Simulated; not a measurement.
# KGd3Sb: from a guess to a relaxed structure, part 2 of 2

Where does this trial cell of KGd3Sb go when cell and atoms are let free?

DFT PBE, scalar-relativistic, plane waves, PAW. The steps go on from the part before.

### 4 Relaxation repeated from the relaxed cell

input.yaml

```yaml
crystal:
  lattice:
    - [5.3784078891, 0.0, 0.0]
    - [0.0, 5.3784078891, 0.0]
    - [0.0, 0.0, 5.3784078891]
  atoms:
    - { symbol: K, position: [0.5, 0.5, 0.5] }
    - { symbol: Gd, position: [0.5, 0.5, 0.0], spin: 7.52 }
    - { symbol: Gd, position: [0.0, 0.5, 0.5], spin: 7.52 }
    - { symbol: Gd, position: [0.5, 0.0, 0.5], spin: 7.52 }
    - { symbol: Sb, position: [0.0, 0.0, 0.0] }
basis:
  ecutwfc: 420
kpoints:
  mp_grid: { grid: [8, 8, 8] }
hamiltonian:
  xc: pbe
scf:
  occupations: { method: gaussian, width: 0.1 }
output:
  forces: true
  stress: true
  eigenvalues: true
  populations: true
  write_density: true
  write_potential: true
  elf: true
  volumetric_format: npy
magnetization:
  spin_polarized: true
relax:
  adjacent_minimum: "off"
  f_tol: 0.01
  max_steps: 80
  cell: { stress_tol: 0.05 }
```

Run with:

```sh
$ dft run input.yaml --threads 1 --pin off --max-ram 2048MiB --backend cpu --events-out ev --progress --plain --runs-dir out
```

Output (excerpt; [...] marks lines left out):

```text
Warning: RAYON_NUM_THREADS=1 ignored (pool sized by the plan → 1); use --threads N
Gd: projections on atomic orbitals take those of the free atom [Kr 4d10] 4f7 5s2 5p6 5d1 6s2, of charge +0.00 (hamiltonian.pseudopotentials.projection_atoms); the dataset's partial waves leave at most 2.5e-4 of an orbital's norm unspanned inside its sphere
[...]
Pseudopotentials: kind: paw
Pseudopotential: K, paw, valence charge 9, recommended cutoff 420 eV (normal), K.paw
Pseudopotential: Gd, paw, valence charge 18, recommended cutoff 420 eV (normal), Gd.paw
Pseudopotential: Sb, paw, valence charge 15, recommended cutoff 420 eV (normal), Sb.paw
Functional definition: PBE
[...]
Crystal: 5 atoms, lattice volume = 155.583 Å³
Basis set: ecut = 420 eV, 2969 PW (Γ), exchange–correlation on 72×72×72 points (8 copies of the dense FFT grid, shifted against one another)
[...]
--- Band table (eV; the first three rows and the last of 70) ---
[...]
--- Relaxed structure (1 steps of the walk, 1 accepted, 1 SCFs on fresh bases) ---
  F+E_penalty+E_count = -36014.16922023 eV   max|allowed force component| = 1.984e-28 eV/Å   (the final SCF, on the basis selected at the relaxed cell)
  cell:  # Å, volume = 155.5827 Å³
    - [5.3784078891, 0.0, 0.0]
    - [0.0, 5.3784078891, 0.0]
    - [0.0, 0.0, 5.3784078891]
  atoms:
    - { symbol: K, position: [0.49999999999999994, 0.49999999999999994, 0.49999999999999994] }
    - { symbol: Gd, position: [0.49999999999999994, 0.49999999999999994, 0.0] }
    - { symbol: Gd, position: [0.0, 0.49999999999999994, 0.49999999999999994] }
    - { symbol: Gd, position: [0.49999999999999994, 0.0, 0.49999999999999994] }
    - { symbol: Sb, position: [0.0, 0.0, 0.0] }
--- Löwdin populations: 5 sites ---
  site symbol       q [e]    m [muB]
     0      K      8.1130     0.0737
     1     Gd     17.9806     7.1583
     2     Gd     17.9806     7.1583
     3     Gd     17.9806     7.1583
     4     Sb     15.3486    -0.0595
  spilling = 0.007648 (of n_electrons = 78.000000)
```

Wall time 83 s (1 thread of Intel Xeon Platinum 8488C (Sapphire Rapids), shared host); peak memory 0.83 GiB.

Step by step:

```
step  energy from step 1 (eV/cell)  largest force component (eV/Å)  pressure (GPa)  volume (Å³)
   1                        0.0000                          0.0000            0.03       155.58
   2                        0.0000                          0.0000            0.03       155.58
```

Step 1 is the start. Step 2 repeats the geometry before it on a plane-wave basis chosen anew for that cell, so its energy need not be comparable with the rows above.

|  | before | after | change |
| --- | --- | --- | --- |
| a (Å) | 5.378 | 5.378 | 0.0 % |
| b (Å) | 5.378 | 5.378 | 0.0 % |
| c (Å) | 5.378 | 5.378 | 0.0 % |
| volume (Å³/atom) | 31.12 | 31.12 | 0.0 % |
| shortest distance (Å) | 2.689 | 2.689 | 0.0 % |
| space group (0.01 Å) | Pm-3m | Pm-3m | same |

Forces and stress were held to the start's 48 operations: a distortion of lower symmetry was not tested.

By site:

| atom | moment in the atom's sphere (μB) | Löwdin electrons |
| --- | --- | --- |
| K1 | 0.03 | 8.11 |
| Gd2 | 6.84 | 17.98 |
| Gd3 | 6.84 | 17.98 |
| Gd4 | 6.84 | 17.98 |
| Sb5 | -0.04 | 15.35 |

The Löwdin counts miss 0.60 of the 78 electrons, which the atomic orbitals do not span, so they are no charges.

Density in a lattice plane of the grid's cell (edges 5.38 and 5.38 Å, at 0.500 of the third edge), which holds K and Gd.

Values in e/Å³, 12 rows by 12 columns:
```
 0.04  0.04  0.05  0.12  0.72  4.15  7.59  4.15  0.72  0.12  0.05  0.04
 0.05  0.05  0.07  0.10  0.26  0.81  1.29  0.81  0.26  0.10  0.07  0.05
 0.14  0.12  0.10  0.11  0.14  0.19  0.22  0.19  0.14  0.11  0.10  0.12
 1.16  0.72  0.26  0.14  0.19  0.47  0.72  0.47  0.19  0.14  0.26  0.72
 7.74  4.15  0.81  0.19  0.47  2.16  3.32  2.16  0.47  0.19  0.81  4.15
13.37  7.59  1.29  0.22  0.72  3.32  4.26  3.32  0.72  0.22  1.29  7.59
 7.74  4.15  0.81  0.19  0.47  2.16  3.32  2.16  0.47  0.19  0.81  4.15
 1.16  0.72  0.26  0.14  0.19  0.47  0.72  0.47  0.19  0.14  0.26  0.72
 0.14  0.12  0.10  0.11  0.14  0.19  0.22  0.19  0.14  0.11  0.10  0.12
 0.05  0.05  0.07  0.10  0.26  0.81  1.29  0.81  0.26  0.10  0.07  0.05
 0.04  0.04  0.05  0.12  0.72  4.15  7.59  4.15  0.72  0.12  0.05  0.04
 0.04  0.04  0.05  0.14  1.16  7.74 13.37  7.74  1.16  0.14  0.05  0.04
```
Columns run along the first of these edges and rows up along the second, over one cell in 12 and 12 even steps from the bottom left corner. Atoms in the plane (fractional): K at (0.50, 0.50), Gd at (0.50, 0.00), Gd at (0.00, 0.50).

ELF in the same plane.

Values, 12 rows by 12 columns:
```
0.14 0.16 0.12 0.10 0.54 0.82 0.77 0.82 0.54 0.10 0.12 0.16
0.07 0.12 0.23 0.20 0.25 0.50 0.57 0.50 0.25 0.20 0.23 0.12
0.09 0.10 0.20 0.30 0.16 0.07 0.05 0.07 0.16 0.30 0.20 0.10
0.67 0.54 0.25 0.16 0.17 0.46 0.62 0.46 0.17 0.16 0.25 0.54
0.77 0.82 0.50 0.07 0.46 0.85 0.82 0.85 0.46 0.07 0.50 0.82
0.23 0.77 0.57 0.05 0.62 0.82 0.62 0.82 0.62 0.05 0.57 0.77
0.77 0.82 0.50 0.07 0.46 0.85 0.82 0.85 0.46 0.07 0.50 0.82
0.67 0.54 0.25 0.16 0.17 0.46 0.62 0.46 0.17 0.16 0.25 0.54
0.09 0.10 0.20 0.30 0.16 0.07 0.05 0.07 0.16 0.30 0.20 0.10
0.07 0.12 0.23 0.20 0.25 0.50 0.57 0.50 0.25 0.20 0.23 0.12
0.14 0.16 0.12 0.10 0.54 0.82 0.77 0.82 0.54 0.10 0.12 0.16
0.16 0.14 0.07 0.09 0.67 0.77 0.23 0.77 0.67 0.09 0.07 0.14
```
Columns run along the first of these edges and rows up along the second, over one cell in 12 and 12 even steps from the bottom left corner. Atoms in the plane (fractional): K at (0.50, 0.50), Gd at (0.50, 0.00), Gd at (0.00, 0.50).

Both are smooth fields of the valence electrons: close to the nuclei they are not physical.

Spin density (up less down) in a lattice plane of the grid's cell (edges 5.38 and 5.38 Å, at 0.500 of the third edge), which holds K and Gd.

Ten even steps from '0' (0.00 e/Å³) to '9' (13.66 e/Å³):
```
000000000025652000000000
000000000001210000000000
000000000000000000000000
000000000000000000000000
000000000000000000000000
000000000000000000000000
000000000000000000000000
210000000000000000000001
752000000000000000000025
973000000000000000000037
752000000000000000000025
210000000000000000000001
000000000000000000000000
000000000000000000000000
000000000000000000000000
000000000000000000000000
000000000000000000000000
000000000001210000000000
000000000025652000000000
000000000037973000000000
```
Columns run along the first of these edges and rows up along the second, over one cell in 24 and 20 even steps from the bottom left corner. Atoms in the plane (fractional): K at (0.50, 0.50), Gd at (0.50, 0.00), Gd at (0.00, 0.50).

Maxima of ELF outside the ion cores: 0.59 beside Sb, off the lines to its neighbours, 1.4 Å from Sb; 0.52 between the atoms, 2.1 Å from K.

### 5 Changed: lower_state_search standard

Edit input.yaml of step 4 so:

```diff
@@ -19,17 +19,8 @@
   occupations: { method: gaussian, width: 0.1 }
+  lower_state_search: standard
 output:
   forces: true
+  eigenvalues: true
   stress: true
-  eigenvalues: true
-  populations: true
-  write_density: true
-  write_potential: true
-  elf: true
-  volumetric_format: npy
 magnetization:
   spin_polarized: true
-relax:
-  adjacent_minimum: "off"
-  f_tol: 0.01
-  max_steps: 80
-  cell: { stress_tol: 0.05 }
```

Run with:

```sh
$ dft run input.yaml --threads 1 --pin off --max-ram 2048MiB --backend cpu --events-out ev --progress --plain --runs-dir out
```

Output:

```text
Warning: RAYON_NUM_THREADS=1 ignored (pool sized by the plan → 1); use --threads N
[... 10 set-up lines as earlier in the session ...]
Crystal: 5 atoms, lattice volume = 155.583 Å³
Basis set: ecut = 420 eV, 2969 PW (Γ), exchange–correlation on 72×72×72 points (8 copies of the dense FFT grid, shifted against one another)
Bands: 61, of which v1, the nominal top of the filled ones, is band 39 counted from 1 (38 counted from 0)
[... 1 set-up line as earlier in the session ...]
Space group: Pm-3m (ITA 221), of the structure as read, at distance tolerance 5.4e-5 Å
Magnetic group: BNS 221.92 (UNI 1594), of the structure as read, at distance tolerance 5.4e-5 Å
k-points: 35 of 512
[... 8 set-up lines as earlier in the session ...]
Starting moments: Σ|m| = 22.56 μB on 3 of 5 sites
[... 2 set-up lines as earlier in the session ...]
SCF iter   1: F=—  HF=-36020.172146 eV  |F-HF|=—  |Δ(HF+E_count)|=         —  Δρ=3.42e-2 (↑3.42e-2 ↓3.19e-2)  dr2=3.29e1  dr2_m=1.77e-1  M=21.607 μB ∫|m|=21.622 μB  β_m=0.30  ethr=3.10e-3  ⟨swp⟩=8.1  Hψ=18408  notcnv=0
Mixer restart at iter 1: flushing history
preconditioner: auto → Kerker (q_TF=auto, 2.432 Å⁻¹)  [metal: Δε(μ)=0.011 eV  Ē_g=13.495 eV  σ=0.100 eV  W_gap=0.06  n_scr=32 (ndim 8)  ℏωp=24.9 eV  f_vac=0.000  D(μ)=7.09/eV (n_scr^D=80)]
spin=Collinear: Kerker preconditioning applied to the charge; magnetization (m = ρ↑ − ρ↓) channel mixes plain (no charge-response kernel on spin).
SCF iter   2: F=—  HF=-36016.982722 eV  |F-HF|=—  |Δ(HF+E_count)|=    3.19e0  Δρ=2.28e-2 (↑2.28e-2 ↓2.27e-2)  dr2=1.54e1  dr2_m=9.35e-2  M=21.443 μB ∫|m|=21.483 μB  β_m=0.57  ethr=3.10e-3  ⟨swp⟩=3.2  Hψ=8225  notcnv=0  defer=299
SCF iter   3: F=—  HF=-36014.299599 eV  |F-HF|=—  |Δ(HF+E_count)|=    2.68e0  Δρ=7.32e-3 (↑7.32e-3 ↓6.13e-3)  dr2=7.73e-1  dr2_m=2.48e-2  M=21.269 μB ∫|m|=21.346 μB  β_m=0.55  ethr=3.10e-3  ⟨swp⟩=3.2  Hψ=9442  notcnv=0  defer=365
SCF iter   4: F=—  HF=-36014.113526 eV  |F-HF|=—  |Δ(HF+E_count)|=   1.86e-1  Δρ=5.22e-3 (↑2.65e-3 ↓5.22e-3)  dr2=1.37e-1  dr2_m=7.99e-3  M=21.289 μB ∫|m|=21.363 μB  β_m=0.68  ethr=9.91e-4  ⟨swp⟩=3.6  Hψ=8159  notcnv=0  defer=375
SCF iter   5: F=—  HF=-36014.151346 eV  |F-HF|=—  |Δ(HF+E_count)|=   3.78e-2  Δρ=2.78e-3 (↑1.69e-3 ↓2.78e-3)  dr2=2.25e-2  dr2_m=4.27e-3  M=21.339 μB ∫|m|=21.418 μB  β_m=0.84  ethr=1.75e-4  ⟨swp⟩=2.3  Hψ=7323  notcnv=0  defer=376
SCF iter   6: F=—  HF=-36014.166604 eV  |F-HF|=—  |Δ(HF+E_count)|=   1.53e-2  Δρ=1.26e-3 (↑5.57e-4 ↓1.26e-3)  dr2=4.19e-3  dr2_m=6.80e-4  M=21.411 μB ∫|m|=21.500 μB  β_m=0.90  ethr=2.89e-5  ⟨swp⟩=2.2  Hψ=7484  notcnv=0  defer=373
SCF iter   7: F=—  HF=-36014.168897 eV  |F-HF|=—  |Δ(HF+E_count)|=   2.29e-3  Δρ=3.25e-4 (↑2.52e-4 ↓3.25e-4)  dr2=9.28e-4  dr2_m=4.22e-5  M=21.446 μB ∫|m|=21.539 μB  β_m=0.95  ethr=5.38e-6  ⟨swp⟩=2.1  Hψ=7264  notcnv=0  defer=373
SCF iter   8: F=—  HF=-36014.168838 eV  |F-HF|=—  |Δ(HF+E_count)|=   5.91e-5  Δρ=1.26e-4 (↑7.13e-5 ↓1.26e-4)  dr2=1.62e-4  dr2_m=4.32e-6  M=21.451 μB ∫|m|=21.544 μB  β_m=0.97  ethr=1.19e-6  ⟨swp⟩=2.0  Hψ=5686  notcnv=0  defer=368
SCF iter   9: F=—  HF=-36014.168823 eV  |F-HF|=—  |Δ(HF+E_count)|=   1.43e-5  Δρ=4.09e-5 (↑2.13e-5 ↓4.09e-5)  dr2=1.95e-5  dr2_m=3.33e-7  M=21.453 μB ∫|m|=21.548 μB  β_m=0.99  ethr=2.08e-7  ⟨swp⟩=2.7  Hψ=6119  notcnv=0  defer=368
SCF iter  10: F=—  HF=-36014.169219 eV  |F-HF|=—  |Δ(HF+E_count)|=   3.96e-4  Δρ=1.03e-5 (↑1.03e-5 ↓8.51e-6)  dr2=2.73e-7  dr2_m=5.23e-8  M=21.454 μB ∫|m|=21.548 μB  β_m=0.99  ethr=2.50e-8  ⟨swp⟩=2.0  Hψ=6810  notcnv=0  defer=368
SCF iter  11: F=—  HF=-36014.169220 eV  |F-HF|=—  |Δ(HF+E_count)|=   6.55e-7  Δρ=3.56e-6 (↑3.13e-6 ↓3.56e-6)  dr2=3.05e-8  dr2_m=8.36e-9  M=21.453 μB ∫|m|=21.547 μB  β_m=1.00  ethr=3.50e-10  ⟨swp⟩=2.3  Hψ=7107  notcnv=0  defer=368
SCF iter  12: F=-36014.169220 eV  HF=-36014.169220 eV  |F-HF|=4.95e-10  |Δ(HF+E_count)|=   1.25e-7  Δρ=2.37e-6 (↑1.26e-6 ↓2.37e-6)  dr2=1.00e-8  dr2_m=2.46e-9  M=21.453 μB ∫|m|=21.547 μB  ethr=3.91e-11  ⟨swp⟩=12.0  Hψ=21567  notcnv=0
SCF 1 converged in 12 iterations: F = -36014.169220 eV  dr2 = 1.00e-8
SCF converged after 12 iterations
Magnetization: 21.4531 μB (49.7265 up, 28.2735 down)
Absolute magnetization: 21.5483 μB (∫|ρ↑−ρ↓|, with the PAW one-centre terms)
Spin contamination: 0.0748 ħ² per cell (⟨S²⟩ above its minimum at these occupations)
Per-site moments (μB) at R_I (Å): [(0.027873717313597005, 1.1092966271268752), (6.839160738876761, 1.1092966271268752), (6.839160738876769, 1.1092966271268752), (6.839160738876763, 1.1092966271268752), (-0.038007212776513186, 1.568782334777557)]
Free energy (F): -36014.169220 eV
Harris-Foulkes:  -36014.169220 eV  (|F-HF|=4.95e-10)
Internal energy: -36014.141009 eV  (E = F + TS)
E sigma→0 (E₀):  -36014.155115 eV
Entropy (-TS):   -0.028211 eV (-5.642 meV/atom)
Fermi energy:    11.144005 eV
--- Per-component energies (eV) ---
  E_band       = -368.302561
  E_kinetic    = 1665.695707
  E_local      = -8991.420016  (includes V_loc(G=0)·N_el)
  E_nonlocal   = 1268.794633
  E_hartree    = 3777.054012
  E_xc         = -967.931318
  E_vxc        = -1013.552539  (∫ρ·V_xc dr)
  E_paw        = -24718.429071  (= ΣΔE_a)
  E_vpaw       = -851.920161  (= ΣTr[D̂ρ^β])
  E_aug_tail   = -0.000004  (compensation charges beyond the density's cutoff)
  E_ewald      = -8047.904953
  E_smearing   = -0.028211  (= −TS)
  E_closure    = -0.000000  (closes the sum)
  Σ components = -36014.169220   (vs F -36014.169220, Δ=0.00e0)
--- Forces (eV/Å), atoms counted from 1 ---
  atom   1  K      0.00000000     0.00000000     0.00000000
  atom   2  Gd     0.00000000    -0.00000000    -0.00000000
  atom   3  Gd     0.00000000     0.00000000     0.00000000
  atom   4  Gd     0.00000000    -0.00000000     0.00000000
  atom   5  Sb    -0.00000000     0.00000000    -0.00000000
  max |Σ_I F_I| component: 1.61e-28 eV/Å
--- Stress (GPa, compression-positive) ---
        0.027081      -0.000000       0.000000
       -0.000000       0.027081       0.000000
        0.000000       0.000000       0.027081
  P = ⅓ Tr σ = 0.0271 GPa (0.271 kbar)
--- Band table (eV; the first three rows and the last of 70) ---
  k-point 0 ↑: bands = ["-34.2909", "-34.2505", "-34.2505", "-21.1206", "-17.6700", "-17.6700", "-17.6681", "-17.6681", "-17.6681", "-12.2656", "-12.2656", "-12.2656", "-11.6761", "-11.6761", "-11.6761", "-11.6625", "-11.6625", "-11.6625", "-4.3879", "-4.3879", "-4.3879", "2.1329", "6.4675", "6.4675", "6.4675", "6.4997", "6.4997", "6.4997", "6.5354", "6.5525", "6.5525", "6.5525", "6.5863", "6.5863", "6.5863", "6.6208", "6.6208", "6.6390", "6.6390", "6.6390", "6.6392", "6.6392", "6.6392", "8.9907", "9.2435", "9.2435", "9.2435", "9.8680", "9.8680", "9.8680", "9.9652", "9.9652", "11.7627", "11.7627", "11.9356", "13.0987", "13.0987", "13.0987", "15.5141", "15.5274", "15.5274"]
  k-point 1 ↑: bands = ["-34.2895", "-34.2518", "-34.2505", "-21.1270", "-17.6700", "-17.6700", "-17.6681", "-17.6681", "-17.6681", "-12.2612", "-12.2612", "-12.2189", "-11.6785", "-11.6785", "-11.6767", "-11.6675", "-11.6647", "-11.6647", "-4.4793", "-4.3908", "-4.3908", "2.1672", "6.4675", "6.4693", "6.4693", "6.4994", "6.4994", "6.5002", "6.5374", "6.5511", "6.5520", "6.5520", "6.5804", "6.5863", "6.5863", "6.6165", "6.6207", "6.6319", "6.6319", "6.6338", "6.6376", "6.6394", "6.6394", "8.6362", "9.2106", "9.2106", "9.2734", "9.6372", "9.9899", "9.9899", "10.0814", "10.6584", "11.7679", "11.9397", "12.0743", "12.9969", "13.2168", "13.2168", "14.8278", "14.8278", "15.2147"]
  k-point 2 ↑: bands = ["-34.2856", "-34.2553", "-34.2505", "-21.1425", "-17.6701", "-17.6699", "-17.6682", "-17.6682", "-17.6681", "-12.2502", "-12.2502", "-12.0995", "-11.6871", "-11.6871", "-11.6838", "-11.6780", "-11.6673", "-11.6673", "-4.6988", "-4.3975", "-4.3975", "2.2534", "6.4689", "6.4743", "6.4743", "6.4979", "6.4979", "6.5014", "6.5435", "6.5479", "6.5510", "6.5510", "6.5641", "6.5863", "6.5863", "6.6054", "6.6153", "6.6153", "6.6207", "6.6256", "6.6336", "6.6403", "6.6403", "7.9840", "9.1242", "9.1242", "9.3498", "9.9442", "10.3632", "10.3632", "10.4135", "11.1567", "11.7765", "12.2091", "12.6525", "12.7603", "13.3195", "13.3195", "14.1359", "14.1359", "14.4232"]
  k-point 34 ↓: bands = ["-31.2053", "-31.2053", "-31.2053", "-21.1986", "-17.6743", "-17.6743", "-17.6735", "-17.6735", "-17.6735", "-9.7476", "-9.6547", "-9.6547", "-9.6060", "-9.6060", "-9.6060", "-9.2842", "-9.2842", "-9.2842", "-5.0007", "-5.0007", "-5.0007", "2.4260", "9.1267", "9.1267", "9.1267", "10.4030", "10.4030", "10.4030", "11.2259", "11.2259", "11.2259", "11.5560", "11.5560", "11.5560", "11.5948", "11.5948", "11.5952", "11.6161", "11.6161", "11.6524", "11.6524", "11.6524", "11.6890", "11.6890", "11.6890", "11.7241", "11.7241", "11.7241", "11.8144", "12.7796", "12.8156", "12.8156", "12.8156", "14.1612", "14.7257", "14.7257", "14.7555", "14.7555", "14.7555", "15.3235", "15.3235"]
```

It took 40 s on 1 thread of Intel Xeon Platinum 8488C (Sapphire Rapids), shared host; peak memory 0.81 GiB.

| run | ending | energy change | pressure (GPa) | gap (eV) | abs. moment (μB) | force (eV/Å) | cycles | time |
| --- | --- | --- | --- | --- | --- | --- | --- | --- |
| step 4 | converged | 0 | 0.0 | 0.00 | 21.55 | 0.00 | - | 83 s |
| variant | converged | 0.0 meV/atom | 0.0 | 0.00 | 21.55 | 0.00 | 12 | 40 s |

The changed input (search for lower states) leaves the energy the same to the digits printed.

### 6 Outcome

What follows sums up all 2 parts. Changes of volume or cell count from the first structure of part 1.

| quantity | value |
| --- | --- |
| symmetry at the end (tolerance 0.05 Å) | space group Pm-3m (No. 221) |
| conventional cell | a = 5.378 Å, b = 5.378 Å, c = 5.378 Å, α = 90.00°, β = 90.00°, γ = 90.00° |
| volume | 31.12 Å³/atom |
| energy over the elements | +0.96 eV/atom |
| gap on the mesh | none (metal) |
| total moment | 21.45 μB/cell |

What this shows: The space group Pm-3m (No. 221) is kept, and the volume per atom grows by 7.5 % from the first guess. With a positive formation energy it can't be a ground state. No finished test with a distortion of lower symmetry is shown, so the end may be a saddle point. Spin-orbit coupling is left out for Gd, Sb. The open f shell has no Hubbard U here, which places its levels poorly. Other magnetic orders were not searched.
